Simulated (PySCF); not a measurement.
# RbI: NMR shieldings, spin-spin couplings, relativistic core levels

Aim: compute the NMR shieldings, spin-spin couplings, relativistic core levels of RbI (`[Rb][I]`).

Computed with PySCF 2.14.0 and routines of our own; the level stands in each step. Atoms count from 0.

## Step 1: The system as given

2 atoms, charge 0, multiplicity 1; geometry from: GFN2-xTB.

## Step 2: Optimising the geometry at PBE0-D3(BJ)/def2-SVP

The job: settings as JSON, then the geometry in Å.

```
{"job": {"xc": "PBE0", "basis": "def2-SVP", "d3": "d3bj", "grid": 1, "maxiter": 30, "shake": 0.01, "kind": "geom"}, "charge": 0, "multiplicity": 1}
Rb     1.647950    -0.028460     0.001350
I     -1.630460    -0.000350    -0.013480
```

The run is started by

```sh
$ OMP_NUM_THREADS=1 python heavy_run.py task.json out
```

One launch serves the whole session: the jobs run in the order shown.

The log of the run:

```text
step   0  E = -321.89086190  max force = 0.002629
step   1  E = -321.89100614  max force = 0.000972
step   2  E = -321.89100467  max force = 0.000125
optimisation converged
```

It took 4.6 s on 1 thread of Arm Neoverse V1, shared host; peak memory 0.28 GiB.

The steps of the relaxation:

| step | energy from step 0 (eV) | largest force component (eV/Å) |
| --- | --- | --- |
| 0 | 0.0000 | 0.1352 |
| 1 | -0.0039 | 0.0500 |
| 2 | -0.0039 | 0.0064 |

The bond:

```
  bond  before (Å)  after (Å)  change (Å)
Rb0–I1       3.279      3.237      -0.041
```

The end geometry stands in the next job.

```csv
at the end point,value
point group (found at 0.08 Å tolerance),Cinfv
"rotational constants (GHz, main isotopes)","0.948, 0.948"
dipole moment (D),11.85
```

## Step 3: NMR shieldings: PBE/pcJ-1 I:dyall-v2z Rb:dyall-v2z, spin–orbit

The job: settings as JSON, then the geometry in Å.

```
{"job": {"kind": "hnmr", "xc": "PBE", "basis": {"default": "pcJ-1", "I": "dyall-v2z", "Rb": "dyall-v2z"}, "rel": "so"}, "charge": 0, "multiplicity": 1}
Rb     1.627225    -0.032258     0.003380
I     -1.609735     0.003448    -0.015510
```

With the program's defaults for keys left out, this is: PBE/pcJ-1 I:dyall-v2z Rb:dyall-v2z GIAO NMR shielding, X2C with spin-orbit coupling, screened-nuclear two-electron part, Gaussian nuclei, gas phase.

The log of the run:

```text
spin-free SCF
coarse grid: 16112 points
cycle   1  E = -10095.9561986318  dE = -4.274e-01  |g| = 4.405e-01  |ddm| = 1.262e+00
cycle   2  E = -10095.6629579514  dE =  2.932e-01  |g| = 9.212e-01  |ddm| = 2.556e+00
cycle   3  E = -10095.9952583159  dE = -3.323e-01  |g| = 9.331e-02  |ddm| = 2.149e+00
cycle   4  E = -10095.9987882235  dE = -3.530e-03  |g| = 3.823e-02  |ddm| = 2.732e-01
cycle   5  E = -10095.9990904960  dE = -3.023e-04  |g| = 7.672e-03  |ddm| = 5.574e-02
cycle   6  E = -10095.9991037293  dE = -1.323e-05  |g| = 3.416e-03  |ddm| = 1.344e-02
cycle   7  E = -10095.9991064871  dE = -2.758e-06  |g| = 4.492e-04  |ddm| = 4.205e-03
final grid: 28088 points
cycle   8  E = -10095.9999865737  dE = -8.452e-06  |g| = 6.866e-03  |ddm| = 2.830e-03
cycle   9  E = -10095.9999865001  dE =  7.364e-08  |g| = 9.924e-04  |ddm| = 2.352e-03
cycle  10  E = -10095.9999863737  dE =  1.264e-07  |g| = 1.364e-03  |ddm| = 3.203e-03
cycle  11  E = -10095.9999866645  dE = -2.908e-07  |g| = 1.116e-04  |ddm| = 1.845e-03
cycle  12  E = -10095.9999866658  dE = -1.339e-09  |g| = 6.695e-06  |ddm| = 7.433e-05
converged SCF energy = -10095.9999866658
two-component SCF
cycle   1  E = -10094.9697641281  dE = -1.009e+04  |FDS-SDF| = 1.254e+02
cycle   2  E = -10097.3508257387  dE = -2.381e+00  |FDS-SDF| = 8.218e-02
cycle   3  E = -10097.3508341078  dE = -8.369e-06  |FDS-SDF| = 1.657e-02
cycle   4  E = -10097.3508371375  dE = -3.030e-06  |FDS-SDF| = 6.996e-03
cycle   5  E = -10097.3508390191  dE = -1.882e-06  |FDS-SDF| = 9.359e-04
cycle   6  E = -10097.3508391084  dE = -8.930e-08  |FDS-SDF| = 2.513e-04
cycle   7  E = -10097.3508391147  dE = -6.354e-09  |FDS-SDF| = 4.958e-05
converged, E = -10097.3508391147

Field gradients (au) and densities at the nuclei (bohr^-3)
atom        Vxx        Vyy        Vzz        centre      nuclear mean
  0 Rb     0.2591     0.2591    -0.5182      53374.650      52984.383
  1 I     -0.8345    -0.8348     1.6693     246305.341     238485.373
without picture change
  0 Rb                          -0.5311                     96306.983
  1 I                            1.7983                    538523.750

Core orbital energies (eV)
atom   shell        mean    spread
  0 Rb 1s       -15014.826   0.000
  0 Rb 2s        -2006.364   0.000
  0 Rb 3s         -298.155   0.000
  0 Rb 4s          -32.330   0.000
  0 Rb 2p1/2     -1819.436   0.000
  0 Rb 2p3/2     -1759.199   0.003
  0 Rb 3p1/2      -231.284   0.000
  0 Rb 3p3/2      -222.189   0.009
  0 Rb 4p1/2       -17.030   0.000
  0 Rb 4p3/2       -16.150   0.070
  0 Rb 3d3/2      -105.265   0.010
  0 Rb 3d5/2      -103.765   0.013
  1 I  1s       -32912.054   0.000
  1 I  2s        -5082.140   0.000
  1 I  3s        -1022.986   0.000
  1 I  4s         -176.576   0.000
  1 I  5s          -14.152   0.000
  1 I  2p1/2     -4767.138   0.000
  1 I  2p3/2     -4470.180   0.007
  1 I  3p1/2      -893.063   0.000
  1 I  3p3/2      -836.991   0.017
  1 I  4p1/2      -131.257   0.000
  1 I  4p3/2      -120.322   0.052
  1 I  3d3/2      -608.343   0.015
  1 I  3d5/2      -596.708   0.020
  1 I  4d3/2       -47.559   0.063
  1 I  4d5/2       -45.851   0.084

Shielding tensors (ppm)
atom      isotropic    diamagn.    paramagn.     s11        s22        s33       span
  0 Rb     3451.66     3205.60      246.06    3331.40    3331.40    3692.16     360.76
  1 I      6432.79     5088.97     1343.82    6286.19    6286.19    6726.00     439.80
```

It took 37 s on 1 thread of Arm Neoverse V1, shared host; peak memory 0.78 GiB.

From this job:

```csv
quantity,value
energy from spin-orbit coupling,-1.3509 Eh
```

Orbitals, density, ELF and potential are computed afterwards from the orbital file.

Frontier orbitals at PBE/dyall-v2z, with the share of their density that lies nearest to each atom:

| orbital | energy (eV) | lies on |
| --- | --- | --- |
| HOMO | -3.90 | I1 98 % |
| LUMO | -2.05 | Rb0 93 %; I1 7 % |

ELF in a plane through or near 2 of the atoms.

Ten even steps from ' ' (0.00) to '@' (0.83):
```
              ........                                  
          ..::--====--::..                              
        ::==++********++==::                            
      ::++**##%%%%%%%%##**--..      ........            
    ..--**##%%@@@@@@@@%%##==..    ::------::..          
    ::==##%%@@@@@@@@@@@@%%++..  ..**##%%##++--..        
  ..--++%%@@@@##****##@@@@++....==@@@@@@@@%%**==..      
  ::==**@@@@**--====--%%@@**..::##@@####@@@@%%**::      
  ::++##@@%%--**%%%%++++@@**..--%%========@@@@##--      
  ::++##@@##==%%++==%%==%%**..--@@--%%**++##@@%%--..    
  ::++##@@**==%%++++%%==%%**..--@@--%%**==%%@@%%--..    
  ::++##@@%%==**####++++%%**..--%%========@@@@##--      
  ::==**@@@@**--------%%@@**..::##@@####@@@@%%**::      
  ..--++%%@@@@##****##@@@@++....==@@@@@@@@%%**==..      
    ::==##%%@@@@@@@@@@@@%%++..  ..**##%%##++--..        
    ..--**##%%@@@@@@@@%%##==..    ::------::..          
      ::++**##%%%%%%%%##**--..      ......              
        ::==++********++==::                            
          ..::--====--::..                              
              ........                                  
```
The map spans 8.4 Å across and 5.2 Å up, centred on the molecule. Atoms in the plane (x, y in Å): Rb0 (1.6, 0.0), I1 (-1.6, 0.0).

log10 of the density (e/Å³) in the same plane.

Values, 10 rows by 14 columns:
```
-4.0 -3.5 -2.8 -2.4 -2.3 -2.3 -2.6 -2.9 -3.1 -3.1 -3.2 -3.4 -3.7 -4.0
-3.5 -2.7 -2.0 -1.6 -1.5 -1.5 -1.8 -2.2 -2.3 -2.2 -2.3 -2.6 -3.2 -3.7
-3.1 -2.3 -1.5 -1.1 -0.9 -0.9 -1.3 -1.7 -1.7 -1.4 -1.4 -1.9 -2.8 -3.4
-2.6 -1.8 -1.0 -0.4 -0.1 -0.2 -0.8 -1.2 -0.8 -0.2 -0.3 -1.0 -2.1 -3.0
-2.4 -1.6 -0.6  0.2  1.4  0.8 -0.4 -0.9 -0.2  1.3  0.6 -0.3 -1.6 -2.7
-2.4 -1.6 -0.5  0.5  3.4  1.3 -0.4 -0.8  0.0  2.9  1.1 -0.2 -1.6 -2.7
-2.5 -1.7 -0.8 -0.1  0.5  0.1 -0.6 -1.0 -0.4  0.3  0.2 -0.6 -1.8 -2.8
-2.8 -2.0 -1.2 -0.7 -0.5 -0.6 -1.0 -1.4 -1.3 -0.8 -0.9 -1.4 -2.4 -3.2
-3.2 -2.4 -1.7 -1.3 -1.1 -1.1 -1.5 -1.9 -1.9 -1.7 -1.7 -2.1 -2.9 -3.5
-3.8 -3.1 -2.4 -2.0 -1.9 -1.9 -2.2 -2.5 -2.7 -2.7 -2.8 -3.1 -3.5 -3.8
```
The map spans 8.4 Å across and 5.2 Å up, centred on the molecule. Atoms in the plane (x, y in Å): Rb0 (1.6, 0.0), I1 (-1.6, 0.0).

On the surface of density 0.002 e/bohr³ the electrostatic potential runs from -1.99 V near I1 to 3.76 V near Rb0.

## Step 4: Spin-spin couplings: PBE/pcJ-1 I:dyall-v2z Rb:dyall-v2z, spin–orbit

The job: settings as JSON, then the geometry in Å.

```
{"job": {"kind": "hj", "xc": "PBE", "basis": {"default": "pcJ-1", "I": "dyall-v2z", "Rb": "dyall-v2z"}, "rel": "so", "atoms": [1, 0]}, "charge": 0, "multiplicity": 1}
Rb     1.627225    -0.032258     0.003380
I     -1.609735     0.003448    -0.015510
```

With the program's defaults for keys left out, this is: PBE/pcJ-1 I:dyall-v2z Rb:dyall-v2z indirect spin-spin coupling, X2C with spin-orbit coupling, screened-nuclear two-electron part, Gaussian nuclei, gas phase.

The log of the run:

```text
spin-free SCF
coarse grid: 16112 points
cycle   1  E = -10095.9561986318  dE = -4.274e-01  |g| = 4.405e-01  |ddm| = 1.262e+00
cycle   2  E = -10095.6629579514  dE =  2.932e-01  |g| = 9.212e-01  |ddm| = 2.556e+00
cycle   3  E = -10095.9952583159  dE = -3.323e-01  |g| = 9.331e-02  |ddm| = 2.149e+00
cycle   4  E = -10095.9987882235  dE = -3.530e-03  |g| = 3.823e-02  |ddm| = 2.732e-01
cycle   5  E = -10095.9990904960  dE = -3.023e-04  |g| = 7.672e-03  |ddm| = 5.574e-02
cycle   6  E = -10095.9991037293  dE = -1.323e-05  |g| = 3.416e-03  |ddm| = 1.344e-02
cycle   7  E = -10095.9991064871  dE = -2.758e-06  |g| = 4.492e-04  |ddm| = 4.205e-03
final grid: 28088 points
cycle   8  E = -10095.9999865737  dE = -8.452e-06  |g| = 6.866e-03  |ddm| = 2.830e-03
cycle   9  E = -10095.9999865001  dE =  7.364e-08  |g| = 9.924e-04  |ddm| = 2.352e-03
cycle  10  E = -10095.9999863737  dE =  1.264e-07  |g| = 1.364e-03  |ddm| = 3.203e-03
cycle  11  E = -10095.9999866645  dE = -2.908e-07  |g| = 1.116e-04  |ddm| = 1.845e-03
cycle  12  E = -10095.9999866658  dE = -1.339e-09  |g| = 6.695e-06  |ddm| = 7.433e-05
converged SCF energy = -10095.9999866658
two-component SCF
cycle   1  E = -10094.9697641281  dE = -1.009e+04  |FDS-SDF| = 1.254e+02
cycle   2  E = -10097.3508257387  dE = -2.381e+00  |FDS-SDF| = 8.218e-02
cycle   3  E = -10097.3508341078  dE = -8.369e-06  |FDS-SDF| = 1.657e-02
cycle   4  E = -10097.3508371375  dE = -3.030e-06  |FDS-SDF| = 6.996e-03
cycle   5  E = -10097.3508390191  dE = -1.882e-06  |FDS-SDF| = 9.359e-04
cycle   6  E = -10097.3508391084  dE = -8.930e-08  |FDS-SDF| = 2.513e-04
cycle   7  E = -10097.3508391147  dE = -6.354e-09  |FDS-SDF| = 4.958e-05
converged, E = -10097.3508391147

Indirect spin-spin couplings
  i        j     bonds      J/Hz   K/1e19 T2/J   anisotropy/Hz
  1 127I    0  85Rb   1       29.41      125.43       391.2
```

It took 34 s on 1 thread of Arm Neoverse V1, shared host; peak memory 0.65 GiB.

Key values:

```
                       quantity       value
energy from spin-orbit coupling  -1.3509 Eh
```

## Step 5: Relativistic core levels: PBE/pcJ-1 I:dyall-v2z Rb:dyall-v2z, spin–orbit

The job: settings as JSON, then the geometry in Å.

```
{"job": {"kind": "hxps", "xc": "PBE", "basis": {"default": "pcJ-1", "I": "dyall-v2z", "Rb": "dyall-v2z"}, "rel": "so", "holes": [[1, "3d"], [0, "3d"]]}, "charge": 0, "multiplicity": 1}
Rb     1.627225    -0.032258     0.003380
I     -1.609735     0.003448    -0.015510
```

Method: PBE/pcJ-1 I:dyall-v2z Rb:dyall-v2z core ionisation, delta-SCF with one localised hole, X2C with spin-orbit coupling, screened-nuclear two-electron part, Gaussian nuclei, gas phase.

The log of the run:

```text
spin-free SCF
coarse grid: 16112 points
cycle   1  E = -10095.9561986318  dE = -4.274e-01  |g| = 4.405e-01  |ddm| = 1.262e+00
cycle   2  E = -10095.6629579514  dE =  2.932e-01  |g| = 9.212e-01  |ddm| = 2.556e+00
cycle   3  E = -10095.9952583159  dE = -3.323e-01  |g| = 9.331e-02  |ddm| = 2.149e+00
cycle   4  E = -10095.9987882235  dE = -3.530e-03  |g| = 3.823e-02  |ddm| = 2.732e-01
cycle   5  E = -10095.9990904960  dE = -3.023e-04  |g| = 7.672e-03  |ddm| = 5.574e-02
cycle   6  E = -10095.9991037293  dE = -1.323e-05  |g| = 3.416e-03  |ddm| = 1.344e-02
cycle   7  E = -10095.9991064871  dE = -2.758e-06  |g| = 4.492e-04  |ddm| = 4.205e-03
final grid: 28088 points
cycle   8  E = -10095.9999865737  dE = -8.452e-06  |g| = 6.866e-03  |ddm| = 2.830e-03
cycle   9  E = -10095.9999865001  dE =  7.364e-08  |g| = 9.924e-04  |ddm| = 2.352e-03
cycle  10  E = -10095.9999863737  dE =  1.264e-07  |g| = 1.364e-03  |ddm| = 3.203e-03
cycle  11  E = -10095.9999866645  dE = -2.908e-07  |g| = 1.116e-04  |ddm| = 1.845e-03
cycle  12  E = -10095.9999866658  dE = -1.339e-09  |g| = 6.695e-06  |ddm| = 7.433e-05
converged SCF energy = -10095.9999866658
two-component SCF
cycle   1  E = -10094.9697641281  dE = -1.009e+04  |FDS-SDF| = 1.254e+02
cycle   2  E = -10097.3508257387  dE = -2.381e+00  |FDS-SDF| = 8.218e-02
cycle   3  E = -10097.3508341078  dE = -8.369e-06  |FDS-SDF| = 1.657e-02
cycle   4  E = -10097.3508371375  dE = -3.030e-06  |FDS-SDF| = 6.996e-03
cycle   5  E = -10097.3508390191  dE = -1.882e-06  |FDS-SDF| = 9.359e-04
cycle   6  E = -10097.3508391084  dE = -8.930e-08  |FDS-SDF| = 2.513e-04
cycle   7  E = -10097.3508391147  dE = -6.354e-09  |FDS-SDF| = 4.958e-05
converged, E = -10097.3508391147

Field gradients (au) and densities at the nuclei (bohr^-3)
atom        Vxx        Vyy        Vzz        centre      nuclear mean
  0 Rb     0.2591     0.2591    -0.5182      53374.650      52984.383
  1 I     -0.8345    -0.8348     1.6693     246305.341     238485.373
without picture change
  0 Rb                          -0.5311                     96306.983
  1 I                            1.7983                    538523.750

Core orbital energies (eV)
atom   shell        mean    spread
  0 Rb 1s       -15014.826   0.000
  0 Rb 2s        -2006.364   0.000
  0 Rb 3s         -298.155   0.000
  0 Rb 4s          -32.330   0.000
  0 Rb 2p1/2     -1819.436   0.000
  0 Rb 2p3/2     -1759.199   0.003
  0 Rb 3p1/2      -231.284   0.000
  0 Rb 3p3/2      -222.189   0.009
  0 Rb 4p1/2       -17.030   0.000
  0 Rb 4p3/2       -16.150   0.070
  0 Rb 3d3/2      -105.265   0.010
  0 Rb 3d5/2      -103.765   0.013
  1 I  1s       -32912.054   0.000
  1 I  2s        -5082.140   0.000
  1 I  3s        -1022.986   0.000
  1 I  4s         -176.576   0.000
  1 I  5s          -14.152   0.000
  1 I  2p1/2     -4767.138   0.000
  1 I  2p3/2     -4470.180   0.007
  1 I  3p1/2      -893.063   0.000
  1 I  3p3/2      -836.991   0.017
  1 I  4p1/2      -131.257   0.000
  1 I  4p3/2      -120.322   0.052
  1 I  3d3/2      -608.343   0.015
  1 I  3d5/2      -596.708   0.020
  1 I  4d3/2       -47.559   0.063
  1 I  4d5/2       -45.851   0.084

hole in 3d5/2 of atom 1
cycle   1  E = -10073.8821416936  dE = -1.007e+04  |FDS-SDF| = 4.828e+00
cycle   2  E = -10073.9324613816  dE = -5.032e-02  |FDS-SDF| = 4.151e+00
cycle   3  E = -10074.5918828075  dE = -6.594e-01  |FDS-SDF| = 1.888e-01
cycle   4  E = -10074.5942187232  dE = -2.336e-03  |FDS-SDF| = 6.228e-02
cycle   5  E = -10074.5945440290  dE = -3.253e-04  |FDS-SDF| = 1.240e-02
cycle   6  E = -10074.5945576866  dE = -1.366e-05  |FDS-SDF| = 1.211e-03
cycle   7  E = -10074.5945578810  dE = -1.944e-07  |FDS-SDF| = 4.103e-04
cycle   8  E = -10074.5945579192  dE = -3.818e-08  |FDS-SDF| = 7.829e-05
converged, E = -10074.5945579192
hole in 3d5/2 of atom 0
cycle   1  E = -10092.6851672930  dE = -1.009e+04  |FDS-SDF| = 2.443e+00
cycle   2  E = -10092.2440287869  dE =  4.411e-01  |FDS-SDF| = 2.707e+00
cycle   3  E = -10092.9667294853  dE = -7.227e-01  |FDS-SDF| = 5.137e-01
cycle   4  E = -10092.9352117705  dE =  3.152e-02  |FDS-SDF| = 5.941e-01
cycle   5  E = -10093.0446212970  dE = -1.094e-01  |FDS-SDF| = 1.084e-01
cycle   6  E = -10093.0505358270  dE = -5.915e-03  |FDS-SDF| = 5.141e-02
cycle   7  E = -10093.0516704634  dE = -1.135e-03  |FDS-SDF| = 9.357e-03
cycle   8  E = -10093.0517125588  dE = -4.210e-05  |FDS-SDF| = 3.824e-03
cycle   9  E = -10093.0517194761  dE = -6.917e-06  |FDS-SDF| = 3.787e-04
cycle  10  E = -10093.0517195345  dE = -5.836e-08  |FDS-SDF| = 6.144e-05
converged, E = -10093.0517195345

Core binding energies (eV)
atom   line    delta-SCF   -orbital   splitting
  1 I  3d5/2     619.224     596.71    11.635
  0 Rb 3d5/2     116.989     103.77       1.5
```

Run time: 23 s. Hardware: 1 thread of Arm Neoverse V1, shared host; peak memory 0.65 GiB.

In short:

```csv
quantity,value
energy from spin-orbit coupling,-1.3509 Eh
```

## Step 6: NMR shieldings: PBE/pcJ-1 I:dyall-v2z Rb:dyall-v2z, non-relativistic

The job: settings as JSON, then the geometry in Å.

```
{"job": {"kind": "hnmr", "xc": "PBE", "basis": {"default": "pcJ-1", "I": "dyall-v2z", "Rb": "dyall-v2z"}, "rel": "nr"}, "charge": 0, "multiplicity": 1}
Rb     1.627225    -0.032258     0.003380
I     -1.609735     0.003448    -0.015510
```

With the program's defaults for keys left out, this is: PBE/pcJ-1 I:dyall-v2z Rb:dyall-v2z GIAO NMR shielding, non-relativistic, Gaussian nuclei, gas phase.

The log of the run:

```text
non-relativistic SCF
coarse grid: 16112 points
cycle   1  E = -9859.4459462457  dE = -2.750e+02  |g| = 1.023e+01  |ddm| = 2.718e+00
cycle   2  E = -9859.6091059431  dE = -1.632e-01  |g| = 2.823e+00  |ddm| = 1.371e+00
cycle   3  E = -9859.7114229527  dE = -1.023e-01  |g| = 1.178e+00  |ddm| = 9.985e-01
cycle   4  E = -9859.7531805283  dE = -4.176e-02  |g| = 1.676e-01  |ddm| = 4.448e-01
cycle   5  E = -9859.7548556682  dE = -1.675e-03  |g| = 2.190e-02  |ddm| = 1.692e-01
cycle   6  E = -9859.7549898393  dE = -1.342e-04  |g| = 1.398e-02  |ddm| = 7.301e-02
cycle   7  E = -9859.7550297514  dE = -3.991e-05  |g| = 1.170e-03  |ddm| = 2.116e-02
cycle   8  E = -9859.7550299549  dE = -2.035e-07  |g| = 3.371e-04  |ddm| = 1.241e-03
final grid: 28088 points
cycle   9  E = -9859.7553552295  dE = -3.115e-07  |g| = 8.218e-04  |ddm| = 2.174e-03
cycle  10  E = -9859.7553552014  dE =  2.801e-08  |g| = 5.097e-04  |ddm| = 1.401e-03
cycle  11  E = -9859.7553552508  dE = -4.933e-08  |g| = 3.213e-04  |ddm| = 1.268e-03
cycle  12  E = -9859.7553552723  dE = -2.151e-08  |g| = 5.448e-05  |ddm| = 4.494e-04
cycle  13  E = -9859.7553552727  dE = -4.402e-10  |g| = 4.779e-06  |ddm| = 4.093e-05
converged SCF energy = -9859.7553552727
check of the scalar solution
cycle   1  E = -9859.7553552728  dE = -9.860e+03  |FDS-SDF| = 4.779e-06
cycle   2  E = -9859.7553552728  dE =  1.819e-12  |FDS-SDF| = 7.331e-06
converged, E = -9859.7553552728

Field gradients (au) and densities at the nuclei (bohr^-3)
atom        Vxx        Vyy        Vzz        centre      nuclear mean
  0 Rb     0.2615     0.2615    -0.5230      34859.628      34795.837
  1 I     -0.6057    -0.6059     1.2116     104153.441     103777.084

Core orbital energies (eV)
atom   shell        mean    spread
  0 Rb 1s       -14743.148   0.000
  0 Rb 2s        -1942.842   0.000
  0 Rb 3s         -287.436   0.000
  0 Rb 4s          -31.237   0.000
  0 Rb 2p        -1764.054   0.005
  0 Rb 3p         -222.926   0.014
  0 Rb 4p          -16.478   0.102
  0 Rb 3d         -106.692   0.015
  1 I  1s       -31642.430   0.000
  1 I  2s        -4764.037   0.000
  1 I  3s         -956.366   0.000
  1 I  4s         -163.164   0.000
  1 I  5s          -12.843   0.000
  1 I  2p        -4476.742   0.008
  1 I  3p         -835.555   0.021
  1 I  4p         -120.914   0.068
  1 I  3d         -611.021   0.018
  1 I  4d          -48.947   0.081

Shielding tensors (ppm)
atom      isotropic    diamagn.    paramagn.     s11        s22        s33       span
  0 Rb     3153.77     3365.02     -211.25    3045.90    3045.90    3369.51     323.61
  1 I      5165.56     5506.31     -340.74    4993.61    4993.61    5509.46     515.85
```

It took 5.5 s on 1 thread of Arm Neoverse V1, shared host; peak memory 0.78 GiB.

## Step 7: Spin-spin couplings: PBE/pcJ-1 I:dyall-v2z Rb:dyall-v2z, non-relativistic

The job: settings as JSON, then the geometry in Å.

```
{"job": {"kind": "hj", "xc": "PBE", "basis": {"default": "pcJ-1", "I": "dyall-v2z", "Rb": "dyall-v2z"}, "rel": "nr", "atoms": [1, 0]}, "charge": 0, "multiplicity": 1}
Rb     1.627225    -0.032258     0.003380
I     -1.609735     0.003448    -0.015510
```

Method: PBE/pcJ-1 I:dyall-v2z Rb:dyall-v2z indirect spin-spin coupling, non-relativistic, Gaussian nuclei, gas phase.

The log of the run:

```text
non-relativistic SCF
coarse grid: 16112 points
cycle   1  E = -9859.4459462457  dE = -2.750e+02  |g| = 1.023e+01  |ddm| = 2.718e+00
cycle   2  E = -9859.6091059431  dE = -1.632e-01  |g| = 2.823e+00  |ddm| = 1.371e+00
cycle   3  E = -9859.7114229527  dE = -1.023e-01  |g| = 1.178e+00  |ddm| = 9.985e-01
cycle   4  E = -9859.7531805283  dE = -4.176e-02  |g| = 1.676e-01  |ddm| = 4.448e-01
cycle   5  E = -9859.7548556682  dE = -1.675e-03  |g| = 2.190e-02  |ddm| = 1.692e-01
cycle   6  E = -9859.7549898393  dE = -1.342e-04  |g| = 1.398e-02  |ddm| = 7.301e-02
cycle   7  E = -9859.7550297514  dE = -3.991e-05  |g| = 1.170e-03  |ddm| = 2.116e-02
cycle   8  E = -9859.7550299549  dE = -2.035e-07  |g| = 3.371e-04  |ddm| = 1.241e-03
final grid: 28088 points
cycle   9  E = -9859.7553552295  dE = -3.115e-07  |g| = 8.218e-04  |ddm| = 2.174e-03
cycle  10  E = -9859.7553552014  dE =  2.801e-08  |g| = 5.097e-04  |ddm| = 1.401e-03
cycle  11  E = -9859.7553552508  dE = -4.933e-08  |g| = 3.213e-04  |ddm| = 1.268e-03
cycle  12  E = -9859.7553552723  dE = -2.151e-08  |g| = 5.448e-05  |ddm| = 4.494e-04
cycle  13  E = -9859.7553552727  dE = -4.402e-10  |g| = 4.779e-06  |ddm| = 4.093e-05
converged SCF energy = -9859.7553552727
two-component SCF
cycle   1  E = -9859.7553552727  dE = -9.860e+03  |FDS-SDF| = 4.779e-06
cycle   2  E = -9859.7553552727  dE =  1.637e-11  |FDS-SDF| = 7.331e-06
converged, E = -9859.7553552727

Indirect spin-spin couplings
  i        j     bonds      J/Hz   K/1e19 T2/J   anisotropy/Hz
  1 127I    0  85Rb   1      -10.13      -43.19       454.9
```

Wall time 7.3 s (1 thread of Arm Neoverse V1, shared host); peak memory 0.65 GiB.

(Part 1 of 2 ends here.)
